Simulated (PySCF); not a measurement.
**CH7BPS− (SMILES CS[BH2-]P) at 5 levels**

Aim: a comparison of 5 runs (HF/STO-3G, HF/3-21G, HF/6-31G, HF/aug-cc-pVDZ, r2SCAN/6-31G**) of CH7BPS−. The job is set up through a Python script.

The results are computed with PySCF 2.14.0.

### Step 1. The molecule

The species is CH7BPS− (11 atoms), meant as a singlet with charge -1. SMILES: `CS[BH2-]P`. The coordinates come from a GFN2-xTB relaxation. This is one conformer, not always the lowest.

Bond lengths: C1–S2 1.819 Å, S2–B3 1.929 Å, B3–P4 1.993 Å, C1–H5 1.090 Å, C1–H6 1.089 Å, C1–H7 1.087 Å, B3–H8 1.198 Å, B3–H9 1.202 Å, P4–H10 1.384 Å, P4–H11 1.383 Å. Some angles: C1–S2–B3 99.2°, S2–B3–P4 110.5°, S2–C1–H5 109.1°, S2–C1–H6 109.3°, S2–C1–H7 108.5°, S2–B3–H8 106.9°, S2–B3–H9 108.3°, P4–B3–H8 107.4°, P4–B3–H9 109.8°, B3–P4–H10 99.4°.

### Step 2. Energy and gradient at HF/STO-3G (run 1)

The input, input.py:

```python
import pyscf.grad
from pyscf import gto, scf

system = gto.M(
    atom='''
C    0.147270   1.770950  -0.217990
S    0.469640   0.913130   1.353030
B   -0.249920  -0.821450   0.911960
P    0.774010  -1.639310  -0.590180
H    0.723090   1.292550  -1.010330
H   -0.915180   1.710030  -0.449380
H    0.449270   2.809920  -0.111370
H   -0.093560  -1.518990   1.873160
H   -1.400430  -0.683500   0.593270
H    0.109700  -1.061580  -1.658580
H   -0.013900  -2.771740  -0.693600
''',
    charge=-1,
    max_memory=1860,
    basis='sto-3g',
    verbose=4,
)

mf = scf.RHF(system)
mf.conv_tol = 1e-10
mf.kernel()
if not mf.converged:
    mf = mf.newton().run(mf.mo_coeff, mf.mo_occ)

energy = mf.e_tot
print('Final energy', energy)
grad = mf.Gradients().kernel()
mf.analyze()
```

The run is started by

```
$ OMP_NUM_THREADS=1 python input.py
```

The program printed:

```text
PySCF version 2.14.0

[... 63 lines left out ...]
converged SCF energy = -795.868553478761
[... 17 lines left out ...]
Two-electron Coulomb Energy =          578.437999829285786
[... 7 lines left out ...]
MO #5   energy= -7.0616875757157   occ= 2
[... 5 lines left out ...]
MO #11  energy= -4.78461690529181  occ= 2
[... 5 lines left out ...]
MO #17  energy= -0.355046249434189 occ= 2
[... 5 lines left out ...]
MO #23  energy= -0.0578117488580687 occ= 2
[... 5 lines left out ...]
MO #29  energy= 0.796252353125398  occ= 0
[... 5 lines left out ...]
MO #35  energy= 1.04943518139395   occ= 0
[... 50 lines left out ...]
WARN: System has nonzero charge -1; the dipole moment is origin-dependent.
Location of origin: [0. 0. 0.]

Dipole moment(X, Y, Z, Debye): -0.70613,  2.53169, -3.13267
```

Run time: 5.7 s. Hardware: 1 thread of Intel Xeon at 2.50GHz (Skylake/Cascade Lake), shared host; peak memory 0.12 GiB.

### Step 3. Energy and forces at HF/3-21G (run 2)

The input, calc.py:

```python
import pyscf.grad
from pyscf import gto

system = gto.Mole()
system.atom = '''
C    0.147270   1.770950  -0.217990
S    0.469640   0.913130   1.353030
B   -0.249920  -0.821450   0.911960
P    0.774010  -1.639310  -0.590180
H    0.723090   1.292550  -1.010330
H   -0.915180   1.710030  -0.449380
H    0.449270   2.809920  -0.111370
H   -0.093560  -1.518990   1.873160
H   -1.400430  -0.683500   0.593270
H    0.109700  -1.061580  -1.658580
H   -0.013900  -2.771740  -0.693600
'''
system.verbose = 4
system.max_memory = 1860
system.basis = '3-21g'
system.charge = -1
system.build()

mf = system.RHF()
mf.conv_tol = 1e-10
mf.kernel()
if not mf.converged:
    mf = mf.newton().run(mf.mo_coeff, mf.mo_occ)

e_tot = mf.e_tot
print('E(%s) = %.9f' % ('HF', e_tot))
grad = mf.Gradients().kernel()
mf.analyze()
```

The run is started by

```
$ OMP_NUM_THREADS=1 python calc.py
```

The program printed:

```text
PySCF version 2.14.0

[... 65 lines left out ...]
converged SCF energy = -800.839213321556
[... 22 lines left out ...]
MO #2   energy= -79.1606357898677  occ= 2
[... 7 lines left out ...]
MO #10  energy= -5.12027554102176  occ= 2
[... 7 lines left out ...]
MO #18  energy= -0.421172181473174 occ= 2
[... 7 lines left out ...]
MO #26  energy= 0.369241627099414  occ= 0
[... 7 lines left out ...]
MO #34  energy= 0.562858934947512  occ= 0
[... 7 lines left out ...]
MO #42  energy= 0.937575448950093  occ= 0
[... 7 lines left out ...]
MO #50  energy= 1.43112712892224   occ= 0
[... 7 lines left out ...]
MO #58  energy= 2.19697744792726   occ= 0
[... 73 lines left out ...]
WARN: System has nonzero charge -1; the dipole moment is origin-dependent.
Location of origin: [0. 0. 0.]

Dipole moment(X, Y, Z, Debye): -2.23796,  2.37361, -3.70370
```

Wall time 6.3 s (1 thread of Intel Xeon at 2.50GHz (Skylake/Cascade Lake), shared host); peak memory 0.13 GiB.

Runs 3 to 4 aren't shown in full; the table further down has their settings and results.

### Step 4. Energy and forces at r2SCAN/6-31G(d,p) (spherical functions) (run 5)

The input, start.xyz:

```xyz
11
CH7BPS
C      0.147270     1.770950    -0.217990
S      0.469640     0.913130     1.353030
B     -0.249920    -0.821450     0.911960
P      0.774010    -1.639310    -0.590180
H      0.723090     1.292550    -1.010330
H     -0.915180     1.710030    -0.449380
H      0.449270     2.809920    -0.111370
H     -0.093560    -1.518990     1.873160
H     -1.400430    -0.683500     0.593270
H      0.109700    -1.061580    -1.658580
H     -0.013900    -2.771740    -0.693600
```

The input, run.py:

```python
import pyscf.grad
from pyscf import gto, dft

molecule = gto.Mole()
molecule.atom = 'start.xyz'
molecule.spin = 0
molecule.charge = -1
molecule.max_memory = 1860
molecule.verbose = 4
molecule.basis = '6-31g**'
molecule.build()

myscf = dft.RKS(molecule)
myscf.xc = 'r2scan'
myscf.grids.level = 5
myscf.conv_tol = 1e-10
myscf.kernel()
if not myscf.converged:
    myscf = myscf.newton().run(myscf.mo_coeff, myscf.mo_occ)

e_final = myscf.e_tot
print('E(%s) = %.9f' % ('R2SCAN', e_final))
grad = myscf.Gradients().kernel()
myscf.analyze()
```

The run is started by

```
$ OMP_NUM_THREADS=1 python run.py
```

The program printed:

```text
PySCF version 2.14.0

[... 99 lines left out ...]
Total Energy =                        -806.630885314516377
[... 14 lines left out ...]
MO #8   energy= -5.57171487506873  occ= 2
[... 12 lines left out ...]
MO #21  energy= -0.119472426311172 occ= 2
[... 12 lines left out ...]
MO #34  energy= 0.352180163926922  occ= 0
[... 12 lines left out ...]
MO #47  energy= 0.749417342811059  occ= 0
[... 12 lines left out ...]
MO #60  energy= 1.10918592383336   occ= 0
[... 12 lines left out ...]
MO #73  energy= 1.96766085832939   occ= 0
[... 12 lines left out ...]
MO #86  energy= 2.55682574348059   occ= 0
[... 12 lines left out ...]
MO #99  energy= 3.65551279562545   occ= 0
[... 114 lines left out ...]
WARN: System has nonzero charge -1; the dipole moment is origin-dependent.
Location of origin: [0. 0. 0.]

Dipole moment(X, Y, Z, Debye): -2.21671,  2.51159, -3.54626
```

Run time: 2.6 min. Hardware: 1 thread of Intel Xeon at 2.50GHz (Skylake/Cascade Lake), shared host; peak memory 0.98 GiB.

### Step 5. All runs side by side

| run | level | integration grid | energy (Eh) | HOMO energy (eV) | LUMO energy (eV) | HOMO–LUMO gap (eV) | wall time |
| --- | --- | --- | --- | --- | --- | --- | --- |
| 1 | HF/STO-3G | – | -795.868553 | 0.36 | 18.86 | 18.50 | 5.7 s |
| 2 | HF/3-21G | – | -800.839213 | -3.47 | 10.05 | 13.52 | 6.3 s |
| 3 | HF/6-31G | – | -804.781660 | -3.52 | 9.67 | 13.18 | 24 s |
| 4 | HF/aug-cc-pVDZ | – | -804.936836 | -3.62 | 3.66 | 7.28 | 2.5 min |
| 5 | r2SCAN/6-31G** (spherical functions) | 5 | -806.630885 | 0.21 | 5.55 | 5.34 | 2.6 min |

### Step 6. What came out

| quantity | value |
| --- | --- |
| run 5: total energy | -806.63089 Eh |
| run 5: HOMO energy | 0.21 eV |
| run 5: LUMO energy | 5.55 eV |
| run 5: HOMO–LUMO gap (to an unbound level, set by the basis) | 5.34 eV |
| run 5: largest force on an atom | 1.364 eV/Å |

**Reading.** The HOMO–LUMO gap runs from 5.34 eV (r2SCAN/6-31G**) to 18.50 eV (HF/STO-3G). The two ends differ in method and basis. The empty levels of an anion lie above zero and hang on the basis. In runs 1, 5 the HOMO lies above zero, so the outermost electron may be held by the basis alone. In run 1 the basis is minimal, so dipoles, gaps and forces are rough. All runs together took 5.7 min, the longest 2.6 min.
